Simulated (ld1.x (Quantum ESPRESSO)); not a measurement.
# Probing ld1.x with odd inputs (B, TM)

Aim: generate and test a potential, then make single odd or senseless changes to its input and see how the program answers each.

Program: ld1.x (Quantum ESPRESSO) 7.5. Reference atom: PBE, fully relativistic, spherical and spin-unpolarised. All values are calculated.

10 further runs of the same task are left out: 3 that didn't finish, 7 set aside as unsound or not needed.

### Step 1. Starting point

Typed settings, in words:

```json
{"element": "boron (B, Z = 5)", "type": "norm-conserving Troullier–Martins (Kleinman–Bylander form)", "frozen core": "[He]", "valence charge": "3", "reference configuration": "2s2 2p0.5 (charge +0.5)", "partial waves": "2s (bound): rc 1.50 bohr; 2p (bound): rc 2.70 bohr; 3d channel at -0.05 Ry: rc 2.50 bohr", "local potential": "all-electron potential smoothed inside 1.30 bohr (lloc = -1)", "core correction": "not asked for"}
```

An earlier all-electron run gives the scale for the radii.

All-electron outer shells of the reference configuration (PBE, scalar-relativistic, ld1.x):

| shell | level (eV) | outermost node (bohr) | outermost maximum (bohr) |
| --- | --- | --- | --- |
| 1s | -186.43 | – | 0.21 |
| 2s | -14.13 | 0.46 | 1.48 |
| 2p | -8.09 | – | 1.48 |

### Step 2. The input that generates

B.in

```
 &input
   title='B', zed=5., rel=2, dft='PBE', iswitch=3,
   config='[He] 2s2 2p0.5 3d-2', rel_dist='average',
   nld=5, rlderiv=2.95, eminld=-3.0, emaxld=5.0, deld=0.02
 /
 &inputp
   pseudotype=2, tm=.true., lloc=-1, rcloc=1.30,
   nlcc=.false.,
   file_pseudopw='B.UPF', file_wfcaegen='ae.wfc', file_wfcncgen='nc.wfc', file_beta='beta', file_chi='chi'
 /
3
2S  1  0   2.00   0.00  1.50  1.50  0.0
2P  2  1   0.50   0.00  2.70  2.70  0.0
3D  3  2  -2.00  -0.05  2.50  2.50  0.0
 &test
   configts(1)='2s2 2p0.5'
 /
```

Started as:

```console
$ ld1.x < B.in > B.out
```

Output in B.out (without the banner and most projector matrices):

```text
     Program LD1 v.7.5
     --------------------------- All-electron run ----------------------------

     B
     dirac relativistic calculation

     atomic number is  5.00
     dft =PBE   lsd =0 sic =0 latt =0  beta=0.20 tr2=1.0E-14
     Exchange-correlation= PBE
                           (   1   4   3   4   0   0   0)
     mesh =1059 r(mesh) = 101.04461 a.u. xmin = -7.00 dx = 0.01250
     1 Ry =  13.60569312 eV, c = 137.03599908

     n l j   nl                  e(Ry)          e(Ha)          e(eV)
     Spin orbit split results
     1 0 0.5 1S 1( 2.00)       -13.7024        -6.8512      -186.4308
     2 0 0.5 2S 1( 2.00)        -1.0385        -0.5193       -14.1295
     2 1 0.5 2P 1( 0.17)        -0.5946        -0.2973        -8.0900
     2 1 1.5 2P 1( 0.33)        -0.5943        -0.2972        -8.0860
     Averaged results
     1 0     1S 1( 2.00)       -13.7024        -6.8512      -186.4308
     2 0     2S 1( 2.00)        -1.0385        -0.5193       -14.1295
     2 1     2P 1( 0.50)        -0.5944        -0.2972        -8.0874

     final scf error:  3.5E-15 reached in  21 iterations

     Etot =     -48.994505 Ry,     -24.497252 Ha,    -666.604196 eV

     Ekin =      48.845877 Ry,      24.422939 Ha,     664.582013 eV
     Encl =    -111.740062 Ry,     -55.870031 Ha,   -1520.300990 eV
     Eh   =      21.264483 Ry,      10.632241 Ha,     289.318028 eV
     Exc  =      -7.364803 Ry,      -3.682401 Ha,    -100.203247 eV

     normalization and overlap integrals

     s(1S/1S) =  1.000000  <r> =   0.3293  <r2> =    0.1473  r(max) =   0.2103
     s(2S/2S) =  1.000000  <r> =   1.8643  <r2> =    4.1520  r(max) =   1.4778
     s(2P/2P) =  1.000000  <r> =   2.0297  <r2> =    5.1946  r(max) =   1.4778
     s(2P/2P) =  1.000000  <r> =   2.0305  <r2> =    5.1982  r(max) =   1.4778

     ------------------------ End of All-electron run ------------------------

     --------------------- Generating NC pseudopotential ---------------------

      Generating local potential from pseudized AE potential:
      Matching radius rcloc =   1.3000

      Local pseudo, rcloc= 1.304 Estimated cut-off energy=    13.59 Ry

     Fully relativistic calculation: |psi|^2

     Wfc 2S LC norm =  0.99996952 SC norm =  0.00002972 missing  0.00000076

     Wfc 2P LC norm =  0.99997683 SC norm =  0.00002301 missing  0.00000016

     Wfc 2P LC norm =  0.99997684 SC norm =  0.00002157 missing  0.00000159

      Wfc   2S  rcut= 1.515  Using Troullier-Martins method

      Wfc   2P  rcut= 2.693  Using Troullier-Martins method

      Wfc   2P  rcut= 2.693  Using Troullier-Martins method

      Wfc   3D  rcut= 2.498  Using Troullier-Martins method

      Wfc   3D  rcut= 2.498  Using Troullier-Martins method

     ------------------- End of pseudopotential generation -------------------

     [... the all-electron block is printed once more ...]


     Computing logarithmic derivative in   2.95746
     Computing logarithmic derivative in   2.95746
     Computing the partial wave expansion
     R is outside the sphere for l=    0 j= 0.50
     R is outside the sphere for l=    1 j= 0.50
     R is outside the sphere for l=    1 j= 1.50
     R is outside the sphere for l=    2 j= 1.50
     R is outside the sphere for l=    2 j= 2.50

     ---------------------- Testing the pseudopotential ----------------------

     B
     dirac relativistic calculation

     atomic number is  5.00   valence charge is  3.00
     dft =PBE   lsd =0 sic =0 latt =0  beta=0.20 tr2=1.0E-14
     mesh =1059 r(mesh) = 101.04461 xmin = -7.00 dx = 0.01250

     n l  j  nl             e AE (Ry)       e PS (Ry)    De AE-PS (Ry)
     1 0 0.5 2S   1( 2.00)       -1.03850       -1.03851        0.00001
     2 1 0.5 2P   1( 0.17)       -0.59461       -0.59461        0.00000
     2 1 1.5 2P   1( 0.33)       -0.59431       -0.59431        0.00000

     eps = 4.7E-17  iter =  6

     Etot =     -48.994505 Ry,     -24.497252 Ha,    -666.604196 eV
     Etotps =    -4.963284 Ry,      -2.481642 Ha,     -67.528914 eV

     Ekin =       1.978533 Ry,       0.989267 Ha,      26.919314 eV
     Encl =      -9.388827 Ry,      -4.694413 Ha,    -127.741493 eV
     Ehrt =       2.981882 Ry,       1.490941 Ha,      40.570572 eV
     Ecxc =      -1.362980 Ry,      -0.681490 Ha,     -18.544293 eV
     Epseu=       0.828108 Ry,       0.414054 Ha,      11.266987 eV

     ---------------------- End of pseudopotential test ----------------------
```

Run time: 2.2 s. Hardware: 1 thread, shared host. (Generation and the later configuration tests together.)

### Step 3. Testing the new file in other configurations

B.test.in

```
 &input
   title='B', zed=5., rel=2, dft='PBE', iswitch=2,
   config='[He] 2s2 2p0.5 3d-2', rel_dist='average'
 /
 &test
   file_pseudo='B.UPF', nconf=8,
   configts(1)='2s2 2p0.5',
   configts(2)='2s2 2p1',
   configts(3)='2s2 2p0',
   configts(4)='2s1 2p0',
   configts(5)='2s2 2p1.3',
   configts(6)='2s1 2p2',
   configts(7)='2s0 2p3',
   configts(8)='2s1 2p1'
 /
```

Started as:

```console
$ ld1.x < B.test.in > B.test.out
```

B.test.out, the pseudopotential blocks:

```text
     ---------------------- Testing the pseudopotential ----------------------

     B
     dirac relativistic calculation

     atomic number is  5.00   valence charge is  3.00
     dft =PBE   lsd =0 sic =0 latt =0  beta=0.20 tr2=1.0E-14
     mesh =1059 r(mesh) = 101.04461 xmin = -7.00 dx = 0.01250

     n l  j  nl             e AE (Ry)       e PS (Ry)    De AE-PS (Ry)
     1 0 0.5 2S   1( 2.00)       -1.03850       -1.03851        0.00001
     2 1 0.5 2P   1( 0.17)       -0.59461       -0.59461        0.00000
     2 1 1.5 2P   1( 0.33)       -0.59431       -0.59431        0.00000

     eps = 1.6E-15  iter =  4

     Etot =     -48.994505 Ry,     -24.497252 Ha,    -666.604197 eV
     Etotps =    -4.963284 Ry,      -2.481642 Ha,     -67.528915 eV

     Ekin =       1.978533 Ry,       0.989266 Ha,      26.919312 eV
     Encl =      -9.388827 Ry,      -4.694413 Ha,    -127.741494 eV
     Ehrt =       2.981882 Ry,       1.490941 Ha,      40.570572 eV
     Ecxc =      -1.362980 Ry,      -0.681490 Ha,     -18.544293 eV
     Epseu=       0.828108 Ry,       0.414054 Ha,      11.266987 eV

     ---------------------- End of pseudopotential test ----------------------

     ---------------------- Testing the pseudopotential ----------------------

     B
     dirac relativistic calculation

     atomic number is  5.00   valence charge is  3.00
     dft =PBE   lsd =0 sic =0 latt =0  beta=0.20 tr2=1.0E-14
     mesh =1059 r(mesh) = 101.04461 xmin = -7.00 dx = 0.01250

     n l  j  nl             e AE (Ry)       e PS (Ry)    De AE-PS (Ry)
     1 0 0.5 2S   1( 2.00)       -0.69405       -0.69416        0.00012
     2 1 0.5 2P   1( 0.33)       -0.26526       -0.26678        0.00152
     2 1 1.5 2P   1( 0.67)       -0.26502       -0.26654        0.00152

     eps = 4.5E-16  iter = 14

     Etot =     -49.206722 Ry,     -24.603361 Ha,    -669.491561 eV
     Etotps =    -5.176079 Ry,      -2.588039 Ha,     -70.424137 eV
     dEtot_ae =      -0.212217 Ry
     dEtot_ps =      -0.212795 Ry,   Delta E=       0.000578 Ry

     Ekin =       2.416277 Ry,       1.208138 Ha,      32.875123 eV
     Encl =     -10.660790 Ry,      -5.330395 Ha,    -145.047434 eV
     Ehrt =       3.985455 Ry,       1.992728 Ha,      54.224878 eV
     Ecxc =      -1.605261 Ry,      -0.802630 Ha,     -21.840683 eV
     Epseu=       0.688240 Ry,       0.344120 Ha,       9.363979 eV

     ---------------------- End of pseudopotential test ----------------------

     ---------------------- Testing the pseudopotential ----------------------

     B
     dirac relativistic calculation

     atomic number is  5.00   valence charge is  3.00
     dft =PBE   lsd =0 sic =0 latt =0  beta=0.20 tr2=1.0E-14
     mesh =1059 r(mesh) = 101.04461 xmin = -7.00 dx = 0.01250

     n l  j  nl             e AE (Ry)       e PS (Ry)    De AE-PS (Ry)
     1 0 0.5 2S   1( 2.00)       -1.43401       -1.42946       -0.00455
     2 1 0.5 2P   1( 0.00)       -0.98249       -0.97386       -0.00863  !
     2 1 1.5 2P   1( 0.00)       -0.98214       -0.97352       -0.00862  !

     eps = 8.6E-15  iter = 14

     Etot =     -48.602591 Ry,     -24.301296 Ha,    -661.271940 eV
     Etotps =    -4.573119 Ry,      -2.286559 Ha,     -62.220453 eV
     dEtot_ae =       0.391914 Ry
     dEtot_ps =       0.390165 Ry,   Delta E=       0.001749 Ry

     Ekin =       1.331233 Ry,       0.665616 Ha,      18.112346 eV
     Encl =      -7.862421 Ry,      -3.931210 Ha,    -106.973684 eV
     Ehrt =       2.025016 Ry,       1.012508 Ha,      27.551751 eV
     Ecxc =      -1.082931 Ry,      -0.541465 Ha,     -14.734024 eV
     Epseu=       1.015983 Ry,       0.507992 Ha,      13.823157 eV

     ---------------------- End of pseudopotential test ----------------------

     ---------------------- Testing the pseudopotential ----------------------

     B
     dirac relativistic calculation

     atomic number is  5.00   valence charge is  3.00
     dft =PBE   lsd =0 sic =0 latt =0  beta=0.20 tr2=1.0E-14
     mesh =1059 r(mesh) = 101.04461 xmin = -7.00 dx = 0.01250

     n l  j  nl             e AE (Ry)       e PS (Ry)    De AE-PS (Ry)
     1 0 0.5 2S   1( 1.00)       -2.31338       -2.30138       -0.01199  !
     2 1 0.5 2P   1( 0.00)       -1.87388       -1.83620       -0.03767  !
     2 1 1.5 2P   1( 0.00)       -1.87338       -1.83576       -0.03761  !

     eps = 3.7E-15  iter =  9

     Etot =     -46.734079 Ry,     -23.367039 Ha,    -635.849532 eV
     Etotps =    -2.712158 Ry,      -1.356079 Ha,     -36.900795 eV
     dEtot_ae =       2.260426 Ry
     dEtot_ps =       2.251125 Ry,   Delta E=       0.009301 Ry

     Ekin =       0.779505 Ry,       0.389752 Ha,      10.605702 eV
     Encl =      -4.187729 Ry,      -2.093864 Ha,     -56.976951 eV
     Ehrt =       0.546051 Ry,       0.273026 Ha,       7.429406 eV
     Ecxc =      -0.478038 Ry,      -0.239019 Ha,      -6.504033 eV
     Epseu=       0.628052 Ry,       0.314026 Ha,       8.545080 eV

     ---------------------- End of pseudopotential test ----------------------

     ---------------------- Testing the pseudopotential ----------------------

     B
     dirac relativistic calculation

     atomic number is  5.00   valence charge is  3.00
     dft =PBE   lsd =0 sic =0 latt =0  beta=0.20 tr2=1.0E-14
     mesh =1059 r(mesh) = 101.04461 xmin = -7.00 dx = 0.01250

     n l  j  nl             e AE (Ry)       e PS (Ry)    De AE-PS (Ry)
     1 0 0.5 2S   1( 2.00)       -0.51889       -0.51820       -0.00070
     2 1 0.5 2P   1( 0.43)       -0.10174       -0.10262        0.00087
     2 1 1.5 2P   1( 0.87)       -0.10153       -0.10240        0.00087

     eps = 3.3E-15  iter =  9

     Etot =     -49.260988 Ry,     -24.630494 Ha,    -670.229888 eV
     Etotps =    -5.230719 Ry,      -2.615360 Ha,     -71.167558 eV
     dEtot_ae =      -0.266483 Ry
     dEtot_ps =      -0.267435 Ry,   Delta E=       0.000952 Ry

     Ekin =       2.573803 Ry,       1.286902 Ha,      35.018379 eV
     Encl =     -11.273480 Ry,      -5.636740 Ha,    -153.383506 eV
     Ehrt =       4.560246 Ry,       2.280123 Ha,      62.045302 eV
     Ecxc =      -1.722614 Ry,      -0.861307 Ha,     -23.437351 eV
     Epseu=       0.631325 Ry,       0.315663 Ha,       8.589618 eV

     ---------------------- End of pseudopotential test ----------------------

     ---------------------- Testing the pseudopotential ----------------------

     B
     dirac relativistic calculation

     atomic number is  5.00   valence charge is  3.00
     dft =PBE   lsd =0 sic =0 latt =0  beta=0.20 tr2=1.0E-14
     mesh =1059 r(mesh) = 101.04461 xmin = -7.00 dx = 0.01250

     n l  j  nl             e AE (Ry)       e PS (Ry)    De AE-PS (Ry)
     1 0 0.5 2S   1( 1.00)       -0.72916       -0.73074        0.00159
     2 1 0.5 2P   1( 0.67)       -0.29843       -0.30096        0.00253
     2 1 1.5 2P   1( 1.33)       -0.29818       -0.30071        0.00253

     eps = 5.1E-15  iter = 16

     Etot =     -48.776691 Ry,     -24.388346 Ha,    -663.640691 eV
     Etotps =    -4.747267 Ry,      -2.373634 Ha,     -64.589860 eV
     dEtot_ae =       0.217814 Ry
     dEtot_ps =       0.216017 Ry,   Delta E=       0.001797 Ry

     Ekin =       3.268566 Ry,       1.634283 Ha,      44.471109 eV
     Encl =     -10.449871 Ry,      -5.224936 Ha,    -142.177742 eV
     Ehrt =       3.865436 Ry,       1.932718 Ha,      52.591936 eV
     Ecxc =      -1.560182 Ry,      -0.780091 Ha,     -21.227359 eV
     Epseu=       0.128784 Ry,       0.064392 Ha,       1.752196 eV

     ---------------------- End of pseudopotential test ----------------------

     ---------------------- Testing the pseudopotential ----------------------

     B
     dirac relativistic calculation

     atomic number is  5.00   valence charge is  3.00
     dft =PBE   lsd =0 sic =0 latt =0  beta=0.20 tr2=1.0E-14
     mesh =1059 r(mesh) = 101.04461 xmin = -7.00 dx = 0.01250

     n l  j  nl             e AE (Ry)       e PS (Ry)    De AE-PS (Ry)
     1 0 0.5 2S   1( 0.00)       -0.75828       -0.76222        0.00394
     2 1 0.5 2P   1( 1.00)       -0.32663       -0.32995        0.00332
     2 1 1.5 2P   1( 2.00)       -0.32637       -0.32969        0.00332

     eps = 1.5E-15  iter =  9

     Etot =     -48.345253 Ry,     -24.172626 Ha,    -657.770673 eV
     Etotps =    -4.316072 Ry,      -2.158036 Ha,     -58.723156 eV
     dEtot_ae =       0.649252 Ry
     dEtot_ps =       0.647211 Ry,   Delta E=       0.002041 Ry

     Ekin =       4.167306 Ry,       2.083653 Ha,      56.699082 eV
     Encl =     -10.270288 Ry,      -5.135144 Ha,    -139.734384 eV
     Ehrt =       3.766489 Ry,       1.883244 Ha,      51.245691 eV
     Ecxc =      -1.523704 Ry,      -0.761852 Ha,     -20.731049 eV
     Epseu=      -0.455875 Ry,      -0.227937 Ha,      -6.202495 eV

     ---------------------- End of pseudopotential test ----------------------

     ---------------------- Testing the pseudopotential ----------------------

     B
     dirac relativistic calculation

     atomic number is  5.00   valence charge is  3.00
     dft =PBE   lsd =0 sic =0 latt =0  beta=0.20 tr2=1.0E-14
     mesh =1059 r(mesh) = 101.04461 xmin = -7.00 dx = 0.01250

     n l  j  nl             e AE (Ry)       e PS (Ry)    De AE-PS (Ry)
     1 0 0.5 2S   1( 1.00)       -1.43998       -1.44611        0.00613  !
     2 1 0.5 2P   1( 0.33)       -0.98933       -0.99198        0.00266
     2 1 1.5 2P   1( 0.67)       -0.98897       -0.99164        0.00267

     eps = 1.9E-15  iter = 13

     Etot =     -48.151229 Ry,     -24.075614 Ha,    -655.130843 eV
     Etotps =    -4.117911 Ry,      -2.058956 Ha,     -56.027035 eV
     dEtot_ae =       0.843276 Ry
     dEtot_ps =       0.845373 Ry,   Delta E=      -0.002097 Ry

     Ekin =       2.412820 Ry,       1.206410 Ha,      32.828089 eV
     Encl =      -7.760862 Ry,      -3.880431 Ha,    -105.591900 eV
     Ehrt =       1.983831 Ry,       0.991915 Ha,      26.991390 eV
     Ecxc =      -1.062611 Ry,      -0.531305 Ha,     -14.457554 eV
     Epseu=       0.308910 Ry,       0.154455 Ha,       4.202941 eV

     ---------------------- End of pseudopotential test ----------------------
```

Excitation and ionisation energies from 2s2 2p0.5, with the error of the potential. The frozen-core shift comes from a second all-electron run, not shown, with the core orbitals held at their reference shape; it is that run's ΔE less the relaxed one.

| valence configuration | charge | ΔE all-electron (eV) | error AE − PS (meV) | frozen-core shift (meV) |
| --- | --- | --- | --- | --- |
| 2s2 2p1 | 0 | -2.887 | +7.9 | 0.0 |
| 2s2 2p0 | +1 | 5.332 | +24 | +0.1 |
| 2s1 2p0 | +2 | 30.755 | +127 | +4.9 |
| 2s2 2p1.3 | -0.3 | -3.626 | +13 | 0.0 |
| 2s1 2p2 | 0 | 2.964 | +24 | +0.4 |
| 2s0 2p3 | 0 | 8.834 | +28 | +1.7 |
| 2s1 2p1 | +1 | 11.473 | -29 | +0.8 |

### Step 4. Logarithmic derivatives

Taken from the files of the generation run. The phase is arctan(r·u′/u) with u = r·R, unwrapped, with energies in Ry. A pole is an energy at which the radial function vanishes at the test radius. The pseudo phase is shifted by a multiple of π to meet the all-electron one at the reference energy. Levels narrower than the energy grid can be missing from the poles. 

| channel | radius (bohr) | reference (Ry) | poles AE | poles PS | window around the reference with phases within 0.05 rad (Ry) | largest difference near zero (rad) |
| --- | --- | --- | --- | --- | --- | --- |
| s | 2.96 | -1.04 | -0.73, 3.67 | -0.73, 3.46 | below 1.0 | 0.028 |
| p1/2 | 2.96 | -0.59 | -0.25, 3.40 | -0.25, 3.89 | below 0.8 | 0.056 |
| p3/2 | 2.96 | -0.59 | -0.25, 3.40 | -0.25, 3.89 | below 0.8 | 0.056 |
| d3/2 | 2.96 | -0.05 | 2.05 | 2.06 | below 3.8 | 0.001 |
| d5/2 | 2.96 | -0.05 | 2.05 | 2.06 | below 3.8 | 0.001 |

Phases (rad) along the scan:

```csv
E (Ry),p1/2 AE,p1/2 PS,s AE,s PS
-3.00,1.355,1.355,1.338,1.338
-2.52,1.329,1.329,1.302,1.302
-2.04,1.289,1.290,1.235,1.235
-1.56,1.216,1.217,1.038,1.038
-1.08,1.003,1.005,-0.952,-0.952
-0.60,-0.930,-0.930,-1.637,-1.638
-0.12,-1.649,-1.646,-1.793,-1.794
0.36,-1.845,-1.832,-1.951,-1.956
0.84,-2.125,-2.070,-2.300,-2.328
1.32,-3.134,-2.798,-3.439,-3.536
1.80,-4.233,-4.047,-4.264,-4.303
2.28,-4.511,-4.431,-4.501,-4.524
2.76,-4.625,-4.571,-4.607,-4.625
3.24,-4.694,-4.646,-4.670,-4.688
3.72,-4.746,-4.697,-4.717,-4.738
4.20,-4.797,-4.738,-4.757,-4.787
4.68,-4.858,-4.777,-4.798,-4.846
```

(Part 1 of 2 ends here.)
